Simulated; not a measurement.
# BeGa: a trial structure relaxed, part 2 of 3

Where does BeGa go from the start given, CuAu (L1_0) type (P4/mmm, No. 123)?

DFT PBE, scalar-relativistic, plane waves, PAW. Earlier steps stand in the parts before.

**6. Random kick, then relaxation (candidate A)**

Atoms are moved at random (σ = 0.15 Å a coordinate) and the cell is strained at random by about 1.5 %.

The input, input.yaml:

```yaml
crystal:
  lattice:
    - [0.0043824737, 0.0886982834, 3.6241427225]
    - [5.3545771573, -0.0218844222, 0.0063960946]
    - [-0.0218844222, 5.3626071834, 0.1294525988]
  atoms:
    - { symbol: Be, position: [0.5089512385, 0.2344709573, 0.2836360003] }
    - { symbol: Be, position: [0.5132404509, 0.2524501959, 0.7904973527] }
    - { symbol: Be, position: [0.5437054233, 0.7544402863, 0.2165015622] }
    - { symbol: Be, position: [0.5142632496, 0.7320790162, 0.7412669397] }
    - { symbol: Ga, position: [-0.0257769095, 0.0280330432, 0.4960779516] }
    - { symbol: Ga, position: [0.012959469, 0.0150408343, 0.9939033469] }
    - { symbol: Ga, position: [-0.0784531365, 0.4631289853, 0.4818908937] }
    - { symbol: Ga, position: [0.0111102147, 0.5203566815, 0.996225953] }
basis:
  ecutwfc: 420
kpoints:
  mp_grid: { grid: [6, 4, 4] }
hamiltonian:
  xc: pbe
scf:
  occupations: { method: gaussian, width: 0.1 }
output:
  forces: true
  stress: true
  eigenvalues: true
relax:
  adjacent_minimum: "off"
  f_tol: 0.015
  max_steps: 120
  cell: { stress_tol: 0.15 }
```

Started as:

```sh
> dft run input.yaml --threads 1 --pin off --max-ram 2560MiB --backend cpu --events-out ev --progress --plain --runs-dir out
```

The program printed:

```text
Warning: RAYON_NUM_THREADS=1 ignored (pool sized by the plan → 1); use --threads N
Engine: dft, aarch64-unknown-linux-gnu
Pseudopotentials: kind: paw
Pseudopotential: Be, paw, valence charge 2, recommended cutoff 420 eV (normal), Be.paw
Pseudopotential: Ga, paw, valence charge 13, recommended cutoff 420 eV (normal), Ga.paw
Functional definition: PBE
  parameter kappa = 0.804
  parameter beta = 0.06672455060314922
  exchange = pbe_x(kappa = kappa, mu = beta*pi^2/3)
  correlation = pbe_c(beta = beta)
Crystal: 8 atoms, lattice volume = 104.002 Å³
Basis set: ecut = 420 eV, 2007 PW (Γ), exchange–correlation on 50×72×72 points (8 copies of the dense FFT grid, shifted against one another)
Bands: 38, of which v1, the nominal top of the filled ones, is band 30 counted from 1 (29 counted from 0)
Symmetry: 1 space group operations
Space group: P1 (ITA 1), of the structure as read, at distance tolerance 4.7e-5 Å
k-points: 52 of 96 (time reversal used)
Non-local potential: Be, projectors of the file, l = 0: 2, l = 1: 2, l = 2: 1
Non-local potential: Ga, projectors of the file, l = 0: 2, l = 1: 2, l = 2: 3, l = 3: 1
PAW form: soft (Blöchl's): semilocal exchange-correlation on the pseudo side does not see the compensation charge
PAW one-centre angular grid: Be, 110 points (default); XC on 64 Gauss nodes
PAW one-centre angular grid: Ga, 590 points (default); XC on 64 Gauss nodes
Initial density: superposition of atomic densities (neutral atoms: chi_scale 0, normalization atom), corrected by the library's trained network
Initial wavefunctions: pseudopotential atomic-orbital guess
Functional: x = pbe(κ = 0.804, μ = 0.2195149727645171), c = pbe(β = 0.06672455060314922)
SCF iter   1: F=—  HF=-15499.691515 eV  |F-HF|=—  |Δ(HF+E_count)|=         —  Δρ=1.79e-3  dr2=3.90e-3  ethr=1.77e-3  ⟨swp⟩=7.9  Hψ=8952  notcnv=0  defer=1
preconditioner: auto → Kerker (q_TF=auto, 2.489 Å⁻¹)  [metal: Δε(μ)=0.047 eV  Ē_g=14.550 eV  σ=0.100 eV  W_gap=0.25  n_scr=30 (ndim 8)  ℏωp=28.2 eV  f_vac=0.000  D(μ)=1.94/eV (n_scr^D=10)]
SCF iter   2: F=—  HF=-15499.691435 eV  |F-HF|=—  |Δ(HF+E_count)|=   7.95e-5  Δρ=1.20e-3  dr2=1.90e-3  ethr=6.50e-6  ⟨swp⟩=2.2  Hψ=3103  notcnv=0  defer=3
SCF iter   3: F=—  HF=-15499.691323 eV  |F-HF|=—  |Δ(HF+E_count)|=   1.12e-4  Δρ=4.19e-4  dr2=1.84e-4  ethr=3.17e-6  ⟨swp⟩=2.0  Hψ=3280  notcnv=0  defer=3
SCF iter   4: F=—  HF=-15499.691155 eV  |F-HF|=—  |Δ(HF+E_count)|=   1.69e-4  Δρ=1.89e-4  dr2=3.29e-5  ethr=3.06e-7  ⟨swp⟩=2.0  Hψ=3408  notcnv=0  defer=3
SCF iter   5: F=—  HF=-15499.691103 eV  |F-HF|=—  |Δ(HF+E_count)|=   5.19e-5  Δρ=9.29e-5  dr2=1.29e-5  ethr=5.49e-8  ⟨swp⟩=2.1  Hψ=2794  notcnv=0  defer=3
SCF iter   6: F=—  HF=-15499.691099 eV  |F-HF|=—  |Δ(HF+E_count)|=   4.05e-6  Δρ=1.63e-5  dr2=4.41e-7  ethr=2.15e-8  ⟨swp⟩=2.0  Hψ=2347  notcnv=0  defer=3
SCF iter   7: F=—  HF=-15499.691099 eV  |F-HF|=—  |Δ(HF+E_count)|=   4.60e-8  Δρ=8.53e-6  dr2=4.45e-8  ethr=1.67e-10  ⟨swp⟩=8.1  Hψ=8823  notcnv=0
SCF iter   8: F=-15499.691099 eV  HF=-15499.691099 eV  |F-HF|=7.37e-9  |Δ(HF+E_count)|=   4.91e-8  Δρ=2.50e-6  dr2=1.11e-8  ethr=7.41e-11  ⟨swp⟩=4.2  Hψ=6927  notcnv=0
SCF 1 converged in 8 iterations: F = -15499.691099 eV  dr2 = 1.11e-8
relax step   1: F+E_penalty+E_count = -15499.69109872 eV  Δ(F+E_penalty+E_count) = +0.000e0 eV  max|allowed force component| = 2.352e0 eV/Å  Δτ_max = 0.0000 Å  P = +2.628 GPa  Ω = 104.002 Å³  (8 SCF iters, dr2 threshold 1.00e-7 eV, accepted)
Crystal: 8 atoms, lattice volume = 101.926 Å³
Basis set: ecut = 420 eV, 1997 PW (Γ), exchange–correlation on 50×72×72 points (8 copies of the dense FFT grid, shifted against one another)
Initial density: handed on by an earlier stage of this run
Initial wavefunctions: those handed on with the density
iter 1 solved again at ethr=1.33e-4 eV; its pass at ethr=3.10e-3 eV (dr2=7.98e-2 eV) is discarded
SCF iter   1: F=—  HF=-15500.146084 eV  |F-HF|=—  |Δ(HF+E_count)|=         —  Δρ=8.88e-3  dr2=7.97e-2  ethr=1.33e-4  ⟨swp⟩=1.1  Hψ=10759  notcnv=0
preconditioner: auto → Kerker (q_TF=auto, 2.498 Å⁻¹)  [metal: Δε(μ)=0.014 eV  Ē_g=14.658 eV  σ=0.100 eV  W_gap=0.08  n_scr=30 (ndim 8)  ℏωp=28.5 eV  f_vac=0.000  D(μ)=2.76/eV (n_scr^D=18)]
SCF iter   2: F=—  HF=-15500.136223 eV  |F-HF|=—  |Δ(HF+E_count)|=   9.86e-3  Δρ=4.94e-3  dr2=3.14e-2  ethr=1.33e-4  ⟨swp⟩=1.0  Hψ=1977  notcnv=0
SCF iter   3: F=—  HF=-15500.130395 eV  |F-HF|=—  |Δ(HF+E_count)|=   5.83e-3  Δρ=7.26e-4  dr2=4.80e-4  ethr=5.24e-5  ⟨swp⟩=2.2  Hψ=2532  notcnv=0
SCF iter   4: F=—  HF=-15500.130274 eV  |F-HF|=—  |Δ(HF+E_count)|=   1.21e-4  Δρ=5.14e-4  dr2=1.75e-4  ethr=8.01e-7  ⟨swp⟩=2.0  Hψ=3541  notcnv=0
SCF iter   5: F=—  HF=-15500.130160 eV  |F-HF|=—  |Δ(HF+E_count)|=   1.13e-4  Δρ=2.06e-4  dr2=3.41e-5  ethr=2.92e-7  ⟨swp⟩=2.0  Hψ=3026  notcnv=0
SCF iter   6: F=—  HF=-15500.130136 eV  |F-HF|=—  |Δ(HF+E_count)|=   2.39e-5  Δρ=4.30e-5  dr2=1.64e-6  ethr=5.68e-8  ⟨swp⟩=2.0  Hψ=3540  notcnv=0
SCF iter   7: F=-15500.130134 eV  HF=-15500.130135 eV  |F-HF|=6.64e-7  |Δ(HF+E_count)|=   1.32e-6  Δρ=1.82e-5  dr2=2.21e-7  ethr=1.33e-9  ⟨swp⟩=7.5  Hψ=10348  notcnv=0
SCF 2 converged in 7 iterations: F = -15500.130134 eV  dr2 = 2.21e-7
relax step   2: F+E_penalty+E_count = -15500.13013443 eV  Δ(F+E_penalty+E_count) = -4.390e-1 eV  max|allowed force component| = 9.800e-1 eV/Å  Δτ_max = 0.1206 Å  P = +2.577 GPa  Ω = 101.926 Å³  energy of the carried Pulay correction = +7.212e-4 eV  (7 SCF iters, dr2 threshold 8.00e-7 eV, accepted)
Crystal: 8 atoms, lattice volume = 101.844 Å³
Basis set: ecut = 420 eV, 1989 PW (Γ), exchange–correlation on 50×72×72 points (8 copies of the dense FFT grid, shifted against one another)
iter 1 solved again at ethr=1.86e-4 eV; its pass at ethr=3.10e-3 eV (dr2=1.11e-1 eV) is discarded
SCF iter   1: F=—  HF=-15500.371331 eV  |F-HF|=—  |Δ(HF+E_count)|=         —  Δρ=1.22e-2  dr2=1.12e-1  ethr=1.86e-4  ⟨swp⟩=1.0  Hψ=12741  notcnv=0
preconditioner: auto → Kerker (q_TF=auto, 2.498 Å⁻¹)  [metal: Δε(μ)=0.022 eV  Ē_g=14.681 eV  σ=0.100 eV  W_gap=0.12  n_scr=30 (ndim 8)  ℏωp=28.5 eV  f_vac=0.000  D(μ)=2.59/eV (n_scr^D=18)]
SCF iter   2: F=—  HF=-15500.359518 eV  |F-HF|=—  |Δ(HF+E_count)|=   1.18e-2  Δρ=6.90e-3  dr2=4.79e-2  ethr=1.86e-4  ⟨swp⟩=1.0  Hψ=1976  notcnv=0
SCF iter   3: F=—  HF=-15500.351537 eV  |F-HF|=—  |Δ(HF+E_count)|=   7.98e-3  Δρ=1.30e-3  dr2=1.67e-3  ethr=7.98e-5  ⟨swp⟩=2.1  Hψ=3593  notcnv=0
SCF iter   4: F=—  HF=-15500.350114 eV  |F-HF|=—  |Δ(HF+E_count)|=   1.42e-3  Δρ=9.05e-4  dr2=3.44e-4  ethr=2.78e-6  ⟨swp⟩=2.0  Hψ=3526  notcnv=0
SCF iter   5: F=—  HF=-15500.349905 eV  |F-HF|=—  |Δ(HF+E_count)|=   2.08e-4  Δρ=1.10e-4  dr2=1.98e-5  ethr=5.74e-7  ⟨swp⟩=2.0  Hψ=3112  notcnv=0
SCF iter   6: F=—  HF=-15500.349905 eV  |F-HF|=—  |Δ(HF+E_count)|=   4.13e-7  Δρ=4.53e-5  dr2=1.51e-6  ethr=3.29e-8  ⟨swp⟩=2.0  Hψ=3539  notcnv=0
SCF iter   7: F=—  HF=-15500.349905 eV  |F-HF|=—  |Δ(HF+E_count)|=   2.82e-7  Δρ=2.59e-5  dr2=5.17e-7  ethr=1.33e-9  ⟨swp⟩=7.7  Hψ=10502  notcnv=0
SCF iter   8: F=-15500.349904 eV  HF=-15500.349904 eV  |F-HF|=3.28e-8  |Δ(HF+E_count)|=   4.66e-7  Δρ=6.36e-6  dr2=4.65e-8  ethr=8.61e-10  ⟨swp⟩=4.8  Hψ=7684  notcnv=0
SCF 3 converged in 8 iterations: F = -15500.349904 eV  dr2 = 4.65e-8
relax step   3: F+E_penalty+E_count = -15500.34990407 eV  Δ(F+E_penalty+E_count) = -2.198e-1 eV  max|allowed force component| = 2.665e-1 eV/Å  Δτ_max = 0.2000 Å  P = +1.268 GPa  Ω = 101.844 Å³  energy of the carried Pulay correction = +7.500e-4 eV  (8 SCF iters, dr2 threshold 8.00e-7 eV, accepted)
[... from here on, the SCF cycles and remarks between the steps are left out ...]
relax step   4: F+E_penalty+E_count = -15500.41808261 eV  Δ(F+E_penalty+E_count) = -6.818e-2 eV  max|allowed force component| = 8.810e-2 eV/Å  Δτ_max = 0.1076 Å  P = +0.398 GPa  Ω = 103.267 Å³  energy of the carried Pulay correction = +2.538e-4 eV  (6 SCF iters, dr2 threshold 8.00e-7 eV, accepted)
relax step   5: F+E_penalty+E_count = -15500.41001386 eV  Δ(F+E_penalty+E_count) = +8.069e-3 eV  max|allowed force component| = 4.398e-1 eV/Å  Δτ_max = 0.1869 Å  P = -0.077 GPa  Ω = 105.860 Å³  energy of the carried Pulay correction = -6.335e-4 eV  (7 SCF iters, dr2 threshold 8.00e-7 eV, rejected (line search))
relax step   6: F+E_penalty+E_count = -15500.45469662 eV  Δ(F+E_penalty+E_count) = -3.661e-2 eV  max|allowed force component| = 8.709e-2 eV/Å  Δτ_max = 0.0649 Å  P = -0.576 GPa  Ω = 104.836 Å³  energy of the carried Pulay correction = -2.858e-4 eV  (10 SCF iters, accepted)
relax step   7: F+E_penalty+E_count = -15500.46394967 eV  Δ(F+E_penalty+E_count) = -9.253e-3 eV  max|allowed force component| = 1.054e-1 eV/Å  Δτ_max = 0.1000 Å  P = -0.435 GPa  Ω = 105.132 Å³  energy of the carried Pulay correction = -3.864e-4 eV  (6 SCF iters, dr2 threshold 8.00e-7 eV, accepted)
relax step   8: F+E_penalty+E_count = -15500.46617680 eV  Δ(F+E_penalty+E_count) = -2.227e-3 eV  max|allowed force component| = 8.075e-2 eV/Å  Δτ_max = 0.0258 Å  P = -0.553 GPa  Ω = 105.364 Å³  energy of the carried Pulay correction = -4.655e-4 eV  (6 SCF iters, dr2 threshold 8.00e-7 eV, accepted)
relax step   9: F+E_penalty+E_count = -15500.45181687 eV  Δ(F+E_penalty+E_count) = +1.436e-2 eV  max|allowed force component| = 2.100e-1 eV/Å  Δτ_max = 0.1064 Å  P = -0.007 GPa  Ω = 105.280 Å³  energy of the carried Pulay correction = -4.367e-4 eV  (6 SCF iters, dr2 threshold 8.00e-7 eV, rejected (line search))
relax step  10: F+E_penalty+E_count = -15500.47381386 eV  Δ(F+E_penalty+E_count) = -7.637e-3 eV  max|allowed force component| = 1.250e-2 eV/Å  Δτ_max = 0.0532 Å  P = -0.108 GPa  Ω = 104.781 Å³  energy of the carried Pulay correction = -2.670e-4 eV  (9 SCF iters, accepted)
relax step  11: F+E_penalty+E_count = -15500.47443791 eV  Δ(F+E_penalty+E_count) = -6.241e-4 eV  max|allowed force component| = 3.002e-3 eV/Å  Δτ_max = 0.0195 Å  P = -0.006 GPa  Ω = 104.645 Å³  energy of the carried Pulay correction = -2.206e-4 eV  (6 SCF iters, dr2 threshold 1.03e-7 eV, accepted)
Basis set: ecut = 420 eV, 2043 PW (Γ), exchange–correlation on 50×72×80 points (8 copies of the dense FFT grid, shifted against one another)
Initial wavefunctions: pseudopotential atomic-orbital guess (no wavefunctions were taken with the density)
iter 1 solved again at ethr=7.16e-7 eV; its pass at ethr=3.10e-3 eV (dr2=4.30e-4 eV) is discarded
SCF iter   1: F=—  HF=-15500.473556 eV  |F-HF|=—  |Δ(HF+E_count)|=         —  Δρ=7.74e-4  dr2=1.40e-5  ethr=7.16e-7  ⟨swp⟩=2.4  Hψ=12857  notcnv=0
preconditioner: auto → Resta (q_TF=auto, 2.487 Å⁻¹)  ε∞=4.7  [insulator: Δε(μ)=0.129 eV  Ē_g=14.581 eV  σ=0.100 eV  W_gap=0.51  n_scr=30 (ndim 8)  ℏωp=28.1 eV  f_vac=0.000  D(μ)=0.97/eV (n_scr^D=4)  ε∞_Penn≈4.7]
SCF iter   2: F=—  HF=-15500.474748 eV  |F-HF|=—  |Δ(HF+E_count)|=   1.19e-3  Δρ=3.92e-4  dr2=3.64e-6  ethr=2.33e-8  ⟨swp⟩=1.0  Hψ=1977  notcnv=0
SCF iter   3: F=—  HF=-15500.475152 eV  |F-HF|=—  |Δ(HF+E_count)|=   4.04e-4  Δρ=8.84e-6  dr2=3.68e-8  ethr=6.07e-9  ⟨swp⟩=1.0  Hψ=1976  notcnv=0
SCF iter   4: F=—  HF=-15500.475152 eV  |F-HF|=—  |Δ(HF+E_count)|=   2.75e-8  Δρ=1.45e-6  dr2=1.28e-9  ethr=6.14e-11  ⟨swp⟩=2.0  Hψ=3536  notcnv=0
SCF iter   5: F=-15500.475152 eV  HF=-15500.475152 eV  |F-HF|=1.07e-10  |Δ(HF+E_count)|=  6.64e-10  Δρ=4.93e-7  dr2=1.50e-10  ethr=1.20e-12  ⟨swp⟩=4.7  Hψ=6741  notcnv=0
SCF 12 converged in 5 iterations: F = -15500.475152 eV  dr2 = 1.50e-10
relax step  12: F+E_penalty+E_count = -15500.47515203 eV  Δ(F+E_penalty+E_count) = -7.141e-4 eV  max|allowed force component| = 2.913e-3 eV/Å  Δτ_max = 0.0000 Å  P = +0.002 GPa  Ω = 104.645 Å³  stress off target by 1.01e-1 GPa  SCF on the basis re-selected at this cell (its energy is not comparable with the rows above)  (5 SCF iters)
basis re-selected at this cell: Δ(F+E_penalty+E_count) = -7.141e-4 eV, ΔP = +0.008 GPa vs the last step (what re-selecting the basis moved, of the pressure what is left beyond the Pulay correction that the steps carried, after the strain that the cell walked since its last selection, with what the two solves' SCF thresholds leave and, on support functions, any second-order correction that the steps lacked; it is no measure of the basis error at this ecutwfc). The dense FFT grid was sized anew with the basis: this SCF ran on 25×36×40 points, the steps before it on 25×36×36, so part of this shift can come from that change (see relax.cell in the input reference). This SCF's stress stands 1.01e-1 GPa from its target on what of the cell is left free (relax.cell.stress_tol is 1.50e-1 GPa) and its largest allowed force component is 2.91e-3 eV/Å (relax.f_tol is 1.50e-2 eV/Å): within both
SCF converged after 5 iterations
Free energy (F): -15500.475152 eV
Harris-Foulkes:  -15500.475152 eV  (|F-HF|=1.07e-10)
Internal energy: -15500.470279 eV  (E = F + TS)
E sigma→0 (E₀):  -15500.472715 eV
Entropy (-TS):   -0.004873 eV (-0.609 meV/atom)
Fermi energy:    9.926860 eV
--- Per-component energies (eV) ---
  E_band       = -107.091468
  E_kinetic    = 537.054656
  E_local      = -7939.032743  (includes V_loc(G=0)·N_el)
  E_nonlocal   = 1710.657156
  E_hartree    = 3768.059646
  E_xc         = -354.385704
  E_vxc        = -313.888307  (∫ρ·V_xc dr)
  E_paw        = -8185.918713  (= ΣΔE_a)
  E_vpaw       = -1638.001282  (= ΣTr[D̂ρ^β])
  E_aug_tail   = -0.000410  (compensation charges beyond the density's cutoff)
  E_ewald      = -5036.904167
  E_smearing   = -0.004873  (= −TS)
  E_closure    = 0.000000  (closes the sum)
  Σ components = -15500.475152   (vs F -15500.475152, Δ=0.00e0)
--- Forces (eV/Å), atoms counted from 1 ---
  atom   1  Be     0.00056261    -0.00259405     0.00025416
  atom   2  Be     0.00291280     0.00187002     0.00020924
  atom   3  Be    -0.00082814     0.00202351    -0.00058330
  atom   4  Be    -0.00259967    -0.00195602     0.00002146
  atom   5  Ga     0.00020508     0.00080139    -0.00027182
  atom   6  Ga    -0.00069170     0.00038281    -0.00042135
  atom   7  Ga     0.00199742     0.00007545     0.00047216
  atom   8  Ga    -0.00155841    -0.00060316     0.00031943
  max |Σ_I F_I| component: 5.31e-8 eV/Å
--- Stress (GPa, compression-positive) ---
       -0.061081       0.026160       0.005731
        0.026160       0.093929      -0.018245
        0.005731      -0.018245      -0.025475
  P = ⅓ Tr σ = 0.0025 GPa (0.025 kbar)
--- Band table (eV; the first three rows and the last of 52) ---
  k-point 0: bands = ["-5.6302", "-5.5577", "-5.4961", "-5.3687", "-5.3544", "-5.3233", "-5.3210", "-5.2931", "-5.2542", "-5.2175", "-5.1089", "-5.1039", "-5.1023", "-5.0725", "-5.0690", "-5.0326", "-5.0202", "-5.0070", "-4.9992", "-4.8269", "-1.9372", "2.0231", "3.2496", "3.5473", "4.1798", "6.8601", "7.2627", "7.5213", "8.5895", "11.0771", "11.0843", "11.9624", "12.6058", "13.7038", "13.8777", "14.0236", "14.5892", "14.8117"]
  k-point 1: bands = ["-5.6162", "-5.5661", "-5.4627", "-5.3622", "-5.3300", "-5.3179", "-5.2919", "-5.2716", "-5.2663", "-5.1962", "-5.1434", "-5.1326", "-5.0932", "-5.0912", "-5.0873", "-5.0308", "-5.0220", "-5.0145", "-4.9933", "-4.8684", "-1.6548", "0.6164", "3.5233", "4.3730", "5.5787", "5.7636", "6.2117", "7.8483", "10.3355", "10.6819", "11.1835", "11.6175", "12.7815", "12.8352", "13.4322", "14.2077", "14.7095", "15.0908"]
  k-point 2: bands = ["-5.5885", "-5.5885", "-5.3794", "-5.3793", "-5.3461", "-5.3461", "-5.2294", "-5.2294", "-5.2004", "-5.2004", "-5.1666", "-5.1666", "-5.1441", "-5.1441", "-5.0510", "-5.0510", "-5.0264", "-5.0263", "-4.9462", "-4.9462", "-0.7986", "-0.7984", "4.3572", "4.3574", "5.1535", "5.1537", "8.5737", "8.5742", "8.8080", "8.8084", "11.8604", "11.8605", "13.6838", "13.6843", "14.1555", "14.1558", "14.4783", "14.4787"]
  k-point 51: bands = ["-5.2887", "-5.2885", "-5.2430", "-5.2429", "-5.2338", "-5.2338", "-5.2293", "-5.2292", "-5.2178", "-5.2177", "-5.2152", "-5.2152", "-5.1936", "-5.1934", "-5.1895", "-5.1893", "-5.1357", "-5.1356", "-5.1319", "-5.1318", "2.1612", "2.1623", "2.4920", "2.4930", "4.3346", "4.3352", "4.7234", "4.7248", "11.4651", "11.4696", "11.9393", "11.9438", "12.3339", "12.3342", "13.6885", "13.6901", "14.0932", "14.0975"]
--- Relaxed structure (11 steps of the walk, 9 accepted, 1 SCFs on fresh bases) ---
  F+E_penalty+E_count = -15500.47515203 eV   max|allowed force component| = 2.913e-3 eV/Å   (the final SCF, on the basis selected at the relaxed cell)
  cell:  # Å, volume = 104.6452 Å³
    - [-0.0008398905418828739, 0.0027848722061812187, 3.6592281284702866]
    - [5.110510826807359, -0.0014505991834534182, -0.000944071095762237]
    - [0.000510517440969518, 5.5958437599548425, -0.002123212729621432]
  atoms:
    - { symbol: Be, position: [0.5000025796725969, 0.24954428060785921, 0.2872288608422117] }
    - { symbol: Be, position: [0.4998411457970815, 0.24897881237979977, 0.7128274826543075] }
    - { symbol: Be, position: [0.5000210074928665, 0.7507782992192211, 0.21280992912638233] }
    - { symbol: Be, position: [0.500140146732579, 0.7506953397498571, 0.7871838647197587] }
    - { symbol: Ga, position: [-0.00021177244222731482, -0.00567780847037145, 0.49965284244526953] }
    - { symbol: Ga, position: [0.0003415448385614037, 0.005684700184607241, 0.9997542856308381] }
    - { symbol: Ga, position: [7.61892020963325e-5, 0.5044663200490096, 0.5003102440150197] }
    - { symbol: Ga, position: [-0.0002108412935543524, 0.49553005628001767, 1.000232490666213] }
```

Wall time 5.4 min (1 thread of Arm Neoverse V2, shared host); peak memory 0.44 GiB.

Relaxation path:

```
step  energy from step 1 (eV/cell)  largest force component (eV/Å)  pressure (GPa)  volume (Å³)
   1                        0.0000                          2.3517            2.63       104.00
   2                       -0.4390                          0.9800            2.58       101.93
   3                       -0.6588                          0.2665            1.27       101.84
   4                       -0.7270                          0.0881            0.40       103.27
   5                       -0.7189                          0.4398           -0.08       105.86
   6                       -0.7636                          0.0871           -0.58       104.84
   7                       -0.7729                          0.1054           -0.44       105.13
   8                       -0.7751                          0.0807           -0.55       105.36
   9                       -0.7607                          0.2100           -0.01       105.28
  10                       -0.7827                          0.0125           -0.11       104.78
  11                       -0.7833                          0.0030           -0.01       104.65
  12                       -0.7841                          0.0029            0.00       104.65
```

Step 1 is the start. Step 12 repeats the geometry before it on a plane-wave basis chosen anew for that cell, so its energy need not be comparable with the rows above. Steps 5, 9 were tried and not accepted.

|  | before | after | change |
| --- | --- | --- | --- |
| a (Å) | 3.625 | 3.659 | +0.9 % |
| b (Å) | 5.355 | 5.111 | -4.6 % |
| c (Å) | 5.364 | 5.596 | +4.3 % |
| α (°) | 90.47 | 90.01 | -0.5 % |
| β (°) | 87.22 | 89.98 | +3.2 % |
| γ (°) | 89.87 | 90.02 | +0.2 % |
| volume (Å³/atom) | 13.00 | 13.08 | +0.6 % |
| shortest distance (Å) | 2.238 | 2.382 | +6.4 % |
| space group (0.01 Å) | P1 | Pmma | changed |

Against the unmoved cell on the same mesh the energy changed by -14.2 meV/atom and the volume by +1.5 %; the space group found is Cmmm at a tolerance of 0.1 Å. It fell into a lower structure: the start was a saddle or a shallow minimum. That structure is relaxed properly next.

**7. Quick check of gap, pressure and forces (the lower structure)**

The input, input.yaml:

```yaml
crystal:
  lattice:
    - [2.5552555599, -2.797922093, 0.0]
    - [2.5552555599, 2.797922093, 0.0]
    - [0.0, 0.0, 3.6592292846]
  atoms:
    - { symbol: Be, position: [0.2129267987, 0.7870732013, 0.5] }
    - { symbol: Be, position: [0.7870732013, 0.2129267987, 0.5] }
    - { symbol: Ga, position: [0.7448063137, 0.7448063137, 0.0] }
    - { symbol: Ga, position: [0.2551936863, 0.2551936863, 0.0] }
basis:
  ecutwfc: 420
kpoints:
  mp_grid: { grid: [6, 6, 6] }
hamiltonian:
  xc: pbe
scf:
  occupations: { method: gaussian, width: 0.1 }
  lower_state_search: "off"
output:
  forces: true
  stress: true
  eigenvalues: true
```

Started as:

```sh
> dft run input.yaml --threads 1 --pin off --max-ram 2560MiB --backend cpu --events-out ev --progress --plain --runs-dir out
```

The program printed, shortened:

```text
Warning: RAYON_NUM_THREADS=1 ignored (pool sized by the plan → 1); use --threads N
[...]
[... 4 set-up lines as earlier in the session ...]
[...]
Crystal: 4 atoms, lattice volume = 52.323 Å³
[...]
  atom   4  Ga     0.00741337     0.00000000    -0.00000000
[...]
--- Stress (GPa, compression-positive) ---
        1.161033       0.000000       0.000000
        0.000000       1.545058      -0.000000
        0.000000      -0.000000      -2.388564
  P = ⅓ Tr σ = 0.1058 GPa (1.058 kbar)
--- Band table (eV; the first three rows and the last of 52) ---
  k-point 0: bands = ["-5.6103", "-5.4770", "-5.3396", "-5.3073", "-5.2026", "-5.0888", "-5.0579", "-5.0163", "-4.9795", "-4.8068", "-1.9338", "6.8637", "7.2583", "7.5207", "8.5955", "11.0754", "11.0821", "14.8072", "15.6530"]
[...]
```

It took 3.1 s on 1 thread of Arm Neoverse V2, shared host; peak memory 0.32 GiB.

The probe gives pressure 0.1 GPa, largest force 0.01 eV/Å, gap on this mesh none (metal). By this gap the next run takes a mesh of 12×12×12.

[end of part 2 of 3]
